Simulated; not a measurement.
# C5H6S (3-methylthiophene): PBE/cc-pVDZ

What is the electronic atomisation energy of C5H6S (3-methylthiophene) at PBE/cc-pVDZ? 

The results are computed with an electronic-structure code.

38 further runs of the same task are left out: 38 set aside as unsound or not needed.

## 1. The system as given

C5H6S has 12 atoms, charge 0, and is taken as a singlet. As SMILES, `Cc1ccsc1`. The coordinates come from a PBE0-D4/def2-TZVP relaxation.

Bond lengths: C1–C2 1.493 Å, C2–C3 1.423 Å, C3–C4 1.362 Å, C4–S5 1.705 Å, C2–C6 1.366 Å, S5–C6 1.706 Å, C1–H7 1.091 Å, C1–H8 1.094 Å, C1–H9 1.094 Å, C3–H10 1.083 Å, C4–H11 1.079 Å, C6–H12 1.080 Å. Some angles: C1–C2–C3 124.0°, C1–C2–C6 124.7°, C3–C2–C6 111.2°, C2–C3–C4 113.2°, C3–C4–S5 111.4°, C4–S5–C6 92.0°, C2–C6–S5 112.3°, C2–C1–H7 111.3°, C2–C1–H8 111.2°, C2–C1–H9 111.2°.

## 2. The energy at PBE/cc-pVDZ

Input file job.yaml:

```yaml
crystal:
  periodic: [false, false, false]
  atoms:
    - {symbol: C, position_ang: [-0.559360, -0.591360, 1.528550]}
    - {symbol: C, position_ang: [-0.158900, 0.026180, 0.229440]}
    - {symbol: C, position_ang: [0.775370, -0.553790, -0.673670]}
    - {symbol: C, position_ang: [0.977320, 0.197620, -1.791100]}
    - {symbol: S, position_ang: [0.036710, 1.618980, -1.762770]}
    - {symbol: C, position_ang: [-0.635610, 1.213700, -0.247630]}
    - {symbol: H, position_ang: [-1.290180, 0.026330, 2.051760]}
    - {symbol: H, position_ang: [-1.001710, -1.579720, 1.376020]}
    - {symbol: H, position_ang: [0.304250, -0.721100, 2.186730]}
    - {symbol: H, position_ang: [1.276270, -1.496870, -0.493190]}
    - {symbol: H, position_ang: [1.628230, -0.010670, -2.626420]}
    - {symbol: H, position_ang: [-1.352420, 1.870700, 0.222270]}
basis:
  gaussian: {orbitals: cc-pVDZ}
hamiltonian: {xc: pbe}
accuracy: high
output: {orbitals: {seedname: orbitals}}
```

Started as:

```
$ dft run job.yaml --threads 1 --pin off --max-ram 3480MiB --events-out events.jsonl --progress --plain --runs-dir runs
```

Standard output:

```text
Warning: RAYON_NUM_THREADS=1 ignored (pool sized by the plan → 1); use --threads N
Functional definition: PBE
  name "PBE"
  parameter kappa = 0.804
  parameter beta = 0.06672455060314922
  exchange = pbe_x(kappa = kappa, mu = beta*pi^2/3)
  correlation = pbe_c(beta = beta)
2858 factors; integrals over basis functions are off by at most 3.3e-9 eV
mean field evaluation 1: about -16089.1933 eV, gradient 8.0e1 eV
mean field evaluation 2: about -16032.2996 eV, gradient 1.6e2 eV
mean field evaluation 4: about -16104.6895 eV, gradient 2.7e1 eV
mean field evaluation 8: about -16106.5849 eV, gradient 3.1e-1 eV
mean field evaluation 16: about -16106.5852 eV, gradient 6.2e-5 eV
mean field -16106.58519371 eV, -591.9060884333 hartree, gradient 5.3e-8 eV, S^2 0.000000; 0 other end points of the search recorded, 0 dependent functions left out
reference -16106.58519727 eV, -591.9060885642 hartree; 26, 26 occupied and 92, 92 virtual orbitals, 2858 factors
Total energy: -16106.58519727 eV, -591.9060885642 hartree
```

Run time: 12 s. Hardware: 1 thread of Arm Neoverse V2, shared host; peak memory 0.4 GiB.

## 3. The C atom

Input file molecule.yaml:

```yaml
crystal:
  periodic: [false, false, false]
  atoms:
    - symbol: C
      position_ang: [0.000000, 0.000000, 0.000000]
basis:
  gaussian: {orbitals: cc-pVDZ}
magnetization: {spin_polarized: true, initial_magnetization: 2}
accuracy: high
hamiltonian: {xc: pbe}
```

Run the same way, it converges to -37.78854 Eh (log not shown).

## 4. The H atom, same level

Input file molecule.yaml:

```yaml
crystal:
  periodic: [false, false, false]
  atoms:
    - {symbol: H, position_ang: [0.000000, 0.000000, 0.000000]}
basis:
  gaussian:
    orbitals: cc-pVDZ
total_charge: 0
magnetization:
  spin_polarized: true
  initial_magnetization: 1
hamiltonian:
  xc: pbe
accuracy: high
```

Started as:

```
$ dft run molecule.yaml --threads 1 --pin off --max-ram 3480MiB --events-out events.jsonl --progress --plain --runs-dir runs
```

Standard output (excerpt; [...] marks lines left out):

```text
Warning: RAYON_NUM_THREADS=1 ignored (pool sized by the plan → 1); use --threads N
[... 6 set-up lines as earlier in the session ...]
15 factors; integrals over basis functions are off by at most 4.6e-8 eV
mean field evaluation 1: about -13.5665 eV, gradient 4.0e-1 eV
mean field evaluation 2: about -13.5663 eV, gradient 4.0e-1 eV
mean field evaluation 4: about -13.5684 eV, gradient 5.5e-6 eV
mean field evaluation 8: about -13.5684 eV, gradient 1.6e-10 eV
mean field -13.56836056 eV, -0.4986280535 hartree, gradient 1.2e-10 eV, S^2 0.750000; 0 other end points of the search recorded, 0 dependent functions left out
reference -13.56836236 eV, -0.4986281198 hartree; 1, 0 occupied and 4, 5 virtual orbitals, 15 factors
Total energy: -13.56836236 eV, -0.4986281198 hartree
```

Wall time 0.1 s (1 thread of Arm Neoverse V2, shared host).

## 5. The S atom

Input file run.yaml:

```yaml
crystal:
  periodic: [false, false, false]
  atoms:
    - {symbol: S, position_ang: [0.000000, 0.000000, 0.000000]}
basis:
  gaussian: {orbitals: cc-pVDZ}
magnetization: {spin_polarized: true, initial_magnetization: 2}
hamiltonian: {xc: {name: PBE}}
accuracy: high
```

Started as:

```
$ dft run run.yaml --threads 1 --pin off --max-ram 3480MiB --events-out events.jsonl --progress --plain --runs-dir runs
```

Standard output (excerpt; [...] marks lines left out):

```text
Warning: RAYON_NUM_THREADS=1 ignored (pool sized by the plan → 1); use --threads N
[... 6 set-up lines as earlier in the session ...]
142 factors; integrals over basis functions are off by at most 3.0e-9 eV
mean field evaluation 1: about -10828.1387 eV, gradient 3.7e0 eV
mean field evaluation 2: about -10828.2149 eV, gradient 2.0e0 eV
mean field evaluation 4: about -10828.2391 eV, gradient 2.4e-1 eV
mean field evaluation 8: about -10828.2389 eV, gradient 1.6e-3 eV
mean field evaluation 16: about -10828.1036 eV, gradient 4.0e0 eV
mean field evaluation 32: about -10828.2389 eV, gradient 1.6e-3 eV
mean field -10828.23892226 eV, -397.9304407492 hartree, gradient 1.0e-7 eV, S^2 2.002170; 2 other end points of the search recorded, 0 dependent functions left out
reference -10828.23892391 eV, -397.9304408096 hartree; 9, 7 occupied and 9, 11 virtual orbitals, 142 factors
Total energy: -10828.23892391 eV, -397.9304408096 hartree
```

Run time: 0.85 s. Hardware: 1 thread of Arm Neoverse V2, shared host.

## 6. Results

At PBE/cc-pVDZ:

```
                     quantity          value
       molecule: total energy  -591.90609 Eh
        molecule: HOMO energy       -5.49 eV
        molecule: LUMO energy       -0.85 eV
      molecule: HOMO–LUMO gap        4.64 eV
         C atom: total energy   -37.78854 Eh
                 C atom: ⟨S²⟩          2.002
         H atom: total energy    -0.49863 Eh
                 H atom: ⟨S²⟩          0.750
         S atom: total energy  -397.93044 Eh
                 S atom: ⟨S²⟩          2.002
electronic atomisation energy      55.544 eV
```

Taking the molecule apart into free atoms costs 55.54 eV (5359 kJ/mol), before zero-point energy and without spin-orbit coupling.
